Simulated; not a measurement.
# Alloy of MgO and CdO (48 of 64 Mg sites exchanged), 128 atoms

Aim: relax the alloy cell and compare the gap by PBEsol, HSE06 and r²SCAN.

All numbers are computed with an electronic-structure code (PAW, plane waves).

## Step 1: Starting point

128 atoms (64 O, 48 Cd, 16 Mg); a = 12.930 Å, b = 12.930 Å, c = 12.930 Å, α = 60.00°, β = 60.00°, γ = 60.00°. All atoms were shaken off their sites by about 0.02 Å along each axis; atoms next to an added one may be pushed further to make room.

Plan of the steps: (2) PBEsol cell relaxation at the single k point (½, ½, ½), on 1 × NVIDIA GB300 Max-Q with 8 threads of Arm Neoverse-V2; (3) HSE06 single point at the Γ point alone, on 1 × NVIDIA GB300 Max-Q with 8 threads of Arm Neoverse-V2; (4) r²SCAN single point at the Γ point alone, on 1 × NVIDIA GB300 Max-Q with 8 threads of Arm Neoverse-V2.

## Step 2: PBEsol relaxation of the cell and the positions

File in.yaml:

```yaml
crystal:
  lattice:
    - [0.000000, 9.143062, 9.143062]
    - [9.143062, 0.000000, 9.143062]
    - [9.143062, 9.143062, 0.000000]
  atoms:
    - { symbol: O, position: [0.373076, 0.126707, 0.126824] }
    - { symbol: O, position: [0.874524, 0.122735, 0.127405] }
    - { symbol: O, position: [0.125300, 0.373338, 0.374909] }
    - { symbol: O, position: [0.372194, 0.626939, 0.124813] }
    - { symbol: O, position: [0.373689, 0.127410, 0.622043] }
    - { symbol: O, position: [0.626275, 0.373875, 0.374564] }
    - { symbol: O, position: [0.872941, 0.625006, 0.125963] }
    - { symbol: O, position: [0.875175, 0.123529, 0.622868] }
    - { symbol: O, position: [0.123185, 0.878720, 0.373795] }
    - { symbol: O, position: [0.124237, 0.375889, 0.873147] }
    - { symbol: O, position: [0.376364, 0.624718, 0.621278] }
    - { symbol: O, position: [0.624792, 0.874817, 0.374197] }
    - { symbol: O, position: [0.622333, 0.377976, 0.874353] }
    - { symbol: O, position: [0.874849, 0.624330, 0.625068] }
    - { symbol: O, position: [0.124779, 0.872389, 0.877424] }
    - { symbol: O, position: [0.623302, 0.874741, 0.875707] }
    - { symbol: O, position: [0.123538, 0.376056, 0.126031] }
    - { symbol: O, position: [0.377797, 0.127779, 0.371429] }
    - { symbol: O, position: [0.626193, 0.371871, 0.124713] }
    - { symbol: O, position: [0.874528, 0.127495, 0.374864] }
    - { symbol: O, position: [0.124869, 0.875727, 0.122149] }
    - { symbol: O, position: [0.123698, 0.375417, 0.624809] }
    - { symbol: O, position: [0.375600, 0.626134, 0.373057] }
    - { symbol: O, position: [0.625217, 0.874866, 0.123837] }
    - { symbol: O, position: [0.375405, 0.124761, 0.875091] }
    - { symbol: O, position: [0.622737, 0.374235, 0.626326] }
    - { symbol: O, position: [0.873808, 0.630232, 0.372345] }
    - { symbol: O, position: [0.876445, 0.123890, 0.874288] }
    - { symbol: O, position: [0.124023, 0.876135, 0.626825] }
    - { symbol: O, position: [0.376796, 0.626976, 0.872987] }
    - { symbol: O, position: [0.622546, 0.875274, 0.625207] }
    - { symbol: O, position: [0.877395, 0.622795, 0.875670] }
    - { symbol: O, position: [0.124854, 0.127634, 0.374165] }
    - { symbol: O, position: [0.375507, 0.373525, 0.127323] }
    - { symbol: O, position: [0.624965, 0.122962, 0.376451] }
    - { symbol: O, position: [0.878642, 0.375390, 0.123462] }
    - { symbol: O, position: [0.124002, 0.624143, 0.376552] }
    - { symbol: O, position: [0.373340, 0.873763, 0.128495] }
    - { symbol: O, position: [0.124526, 0.125964, 0.875279] }
    - { symbol: O, position: [0.376851, 0.376162, 0.622855] }
    - { symbol: O, position: [0.626420, 0.622157, 0.377531] }
    - { symbol: O, position: [0.875756, 0.873349, 0.125922] }
    - { symbol: O, position: [0.627755, 0.124391, 0.871810] }
    - { symbol: O, position: [0.874113, 0.377053, 0.623886] }
    - { symbol: O, position: [0.126177, 0.624749, 0.876484] }
    - { symbol: O, position: [0.376379, 0.874144, 0.629038] }
    - { symbol: O, position: [0.624237, 0.627211, 0.873644] }
    - { symbol: O, position: [0.875550, 0.875845, 0.624930] }
    - { symbol: O, position: [0.125716, 0.124928, 0.125216] }
    - { symbol: O, position: [0.626537, 0.122036, 0.127311] }
    - { symbol: O, position: [0.122392, 0.625266, 0.123441] }
    - { symbol: O, position: [0.126680, 0.123725, 0.626062] }
    - { symbol: O, position: [0.374370, 0.374258, 0.376480] }
    - { symbol: O, position: [0.625358, 0.624115, 0.123735] }
    - { symbol: O, position: [0.623364, 0.127272, 0.625617] }
    - { symbol: O, position: [0.873632, 0.374554, 0.375896] }
    - { symbol: O, position: [0.127356, 0.623854, 0.623089] }
    - { symbol: O, position: [0.374554, 0.873713, 0.374115] }
    - { symbol: O, position: [0.373853, 0.373893, 0.876827] }
    - { symbol: O, position: [0.625117, 0.624204, 0.623931] }
    - { symbol: O, position: [0.876402, 0.878038, 0.373528] }
    - { symbol: O, position: [0.870945, 0.377469, 0.875902] }
    - { symbol: O, position: [0.376646, 0.872149, 0.877161] }
    - { symbol: O, position: [0.877082, 0.876792, 0.872823] }
    - { symbol: Cd, position: [0.998481, 0.999593, 0.000437] }
    - { symbol: Cd, position: [0.503055, 0.996907, 0.000342] }
    - { symbol: Cd, position: [0.000476, 0.499051, 0.001301] }
    - { symbol: Cd, position: [0.498973, 0.499004, 0.997476] }
    - { symbol: Cd, position: [0.497048, 0.001342, 0.500951] }
    - { symbol: Cd, position: [0.753078, 0.251198, 0.249290] }
    - { symbol: Cd, position: [0.000304, 0.499804, 0.501313] }
    - { symbol: Cd, position: [0.250353, 0.749641, 0.249862] }
    - { symbol: Cd, position: [0.249442, 0.250455, 0.750854] }
    - { symbol: Cd, position: [0.499371, 0.497884, 0.502265] }
    - { symbol: Cd, position: [0.751419, 0.749270, 0.251771] }
    - { symbol: Cd, position: [0.246747, 0.754951, 0.747730] }
    - { symbol: Cd, position: [0.750901, 0.751481, 0.745872] }
    - { symbol: Cd, position: [0.000354, 0.000604, 0.248523] }
    - { symbol: Cd, position: [0.251993, 0.246431, 0.998795] }
    - { symbol: Cd, position: [0.753056, 0.249404, 0.998098] }
    - { symbol: Cd, position: [0.251308, 0.747449, 0.000398] }
    - { symbol: Cd, position: [0.996479, 0.999420, 0.755276] }
    - { symbol: Cd, position: [0.251586, 0.251649, 0.498424] }
    - { symbol: Cd, position: [0.502424, 0.496876, 0.247831] }
    - { symbol: Cd, position: [0.748629, 0.750215, 0.001222] }
    - { symbol: Cd, position: [0.498518, 0.996649, 0.751390] }
    - { symbol: Cd, position: [0.000444, 0.498643, 0.752731] }
    - { symbol: Cd, position: [0.251286, 0.752114, 0.498079] }
    - { symbol: Cd, position: [0.498803, 0.500467, 0.751443] }
    - { symbol: Cd, position: [0.000674, 0.248238, 0.001444] }
    - { symbol: Cd, position: [0.500717, 0.249259, 0.998616] }
    - { symbol: Cd, position: [0.750620, 0.002453, 0.248162] }
    - { symbol: Cd, position: [0.997785, 0.751186, 0.002557] }
    - { symbol: Cd, position: [0.998459, 0.251069, 0.499590] }
    - { symbol: Cd, position: [0.245839, 0.501662, 0.252633] }
    - { symbol: Cd, position: [0.497628, 0.751252, 0.000934] }
    - { symbol: Cd, position: [0.749209, 0.000850, 0.750400] }
    - { symbol: Cd, position: [0.999780, 0.751061, 0.499433] }
    - { symbol: Cd, position: [0.251878, 0.500373, 0.750837] }
    - { symbol: Cd, position: [0.500783, 0.750771, 0.497722] }
    - { symbol: Cd, position: [0.752223, 0.500543, 0.747389] }
    - { symbol: Cd, position: [0.252680, 0.000775, 0.996692] }
    - { symbol: Cd, position: [0.747418, 0.998246, 0.002339] }
    - { symbol: Cd, position: [0.000940, 0.248557, 0.248646] }
    - { symbol: Cd, position: [0.250306, 0.500188, 0.999809] }
    - { symbol: Cd, position: [0.249041, 0.997795, 0.500977] }
    - { symbol: Cd, position: [0.499452, 0.248435, 0.249783] }
    - { symbol: Cd, position: [0.751881, 0.498325, 0.002071] }
    - { symbol: Cd, position: [0.997361, 0.251071, 0.753849] }
    - { symbol: Cd, position: [0.501483, 0.752122, 0.248150] }
    - { symbol: Cd, position: [0.501878, 0.249620, 0.747891] }
    - { symbol: Cd, position: [0.998824, 0.750777, 0.749473] }
    - { symbol: Mg, position: [0.000405, 0.000115, 0.499226] }
    - { symbol: Mg, position: [0.251075, 0.249470, 0.249152] }
    - { symbol: Mg, position: [0.751338, 0.248534, 0.749874] }
    - { symbol: Mg, position: [0.502651, 0.998572, 0.248575] }
    - { symbol: Mg, position: [0.002085, 0.498310, 0.250439] }
    - { symbol: Mg, position: [0.751270, 0.248259, 0.498783] }
    - { symbol: Mg, position: [0.753386, 0.748450, 0.499862] }
    - { symbol: Mg, position: [0.251667, 0.999400, 0.251175] }
    - { symbol: Mg, position: [0.249222, 0.999393, 0.748275] }
    - { symbol: Mg, position: [0.499205, 0.248447, 0.500057] }
    - { symbol: Mg, position: [0.750178, 0.502004, 0.250225] }
    - { symbol: Mg, position: [0.747421, 0.000806, 0.502256] }
    - { symbol: Mg, position: [0.000697, 0.747998, 0.251823] }
    - { symbol: Mg, position: [0.248899, 0.501010, 0.499760] }
    - { symbol: Mg, position: [0.750359, 0.500100, 0.499558] }
    - { symbol: Mg, position: [0.499416, 0.751657, 0.748714] }
kpoints:
  mp_grid: { grid: [1, 1, 1], shift: [0.5, 0.5, 0.5] }
hamiltonian:
  xc: pbesol
scf:
  occupations: { method: fermi_dirac, width: 0.01 }
relax:
  f_tol: 0.03
  max_steps: 80
  escape_saddle: false
  adjacent_minimum: "off"
  cell: { fix: [shape] }
output:
  forces: true
  eigenvalues: true
  populations: true
```

Run with:

```sh
> dft run in.yaml --threads 8 --pin off --max-ram 118750MiB --runs-dir r --events-out ev --progress --plain --backend cuda --devices 0,
```

From the report of the run (the log itself wasn't saved):

| item | value |
| --- | --- |
| plane waves | 30395 |
| k points | 1 |
| bands | 903 |
| electrons | 1504 |
| SCF iterations of the last step | 7 |
| free energy (eV) | -459343.5106 |
| E at zero smearing (eV) | -459343.5106 |
| Fermi energy (eV) | 12.453 |
| largest force (eV/Å) | 0.002 on atom 18 |
| pressure (GPa) | 0.01 |

It took 15 s on 1 × NVIDIA GB300 Max-Q with 8 threads of Arm Neoverse-V2, shared host; peak host memory 2.4 GiB.

Step by step (solves on a freshly chosen basis count as rows, and their energies jump a little):

| accepted step | energy change (eV) | largest force component (eV/Å) | SCF cycles | pressure (GPa) |
| --- | --- | --- | --- | --- |
| 1 | 0.000 | 1.425 | 8 | 4.32 |
| 2 | -4.633 | 0.596 | 7 | -1.88 |
| 3 | -5.705 | 0.128 | 6 | -0.15 |
| 4 | -5.748 | 0.053 | 6 | 0.05 |
| 5 | -5.749 | 0.007 | 6 | 0.00 |
| 6 | -5.806 | 0.007 | 6 | 0.07 |
| 7 | -5.804 | 0.002 | 6 | 0.00 |
| 8 | -5.804 | 0.002 | 7 | 0.01 |

Largest shifts, less the median shift:

| atom | shift (Å) | dx | dy | dz |
| --- | --- | --- | --- | --- |
| O26 | 0.246 | -0.133 | 0.131 | 0.161 |
| O51 | 0.228 | 0.161 | 0.047 | -0.155 |
| O21 | 0.214 | 0.033 | 0.039 | -0.208 |
| O61 | 0.211 | -0.055 | -0.015 | -0.203 |
| O55 | 0.205 | -0.134 | -0.125 | 0.090 |
| O20 | 0.201 | 0.085 | 0.128 | -0.130 |
| O29 | 0.201 | -0.014 | -0.199 | -0.023 |
| O7 | 0.199 | -0.009 | 0.157 | -0.122 |

|  | before | after | change |
| --- | --- | --- | --- |
| a (Å) | 12.930 | 12.985 | +0.42 % |
| b (Å) | 12.930 | 12.985 | +0.42 % |
| c (Å) | 12.930 | 12.985 | +0.42 % |
| volume (Å³/atom) | 11.942 | 12.094 | +1.27 % |

Bonds in the relaxed cell, counted within a distance cut:

| pair | count | mean (Å) | spread (Å) | least | most |
| --- | --- | --- | --- | --- | --- |
| Cd–O | 288 | 2.332 | 0.047 | 2.249 | 2.497 |
| Mg–O | 96 | 2.197 | 0.060 | 2.112 | 2.387 |

Spacing of the frontier levels at the single k point (½, ½, ½): 1.41 eV (11.747 to 13.158 eV).

(Part 1 of 2 ends here.)
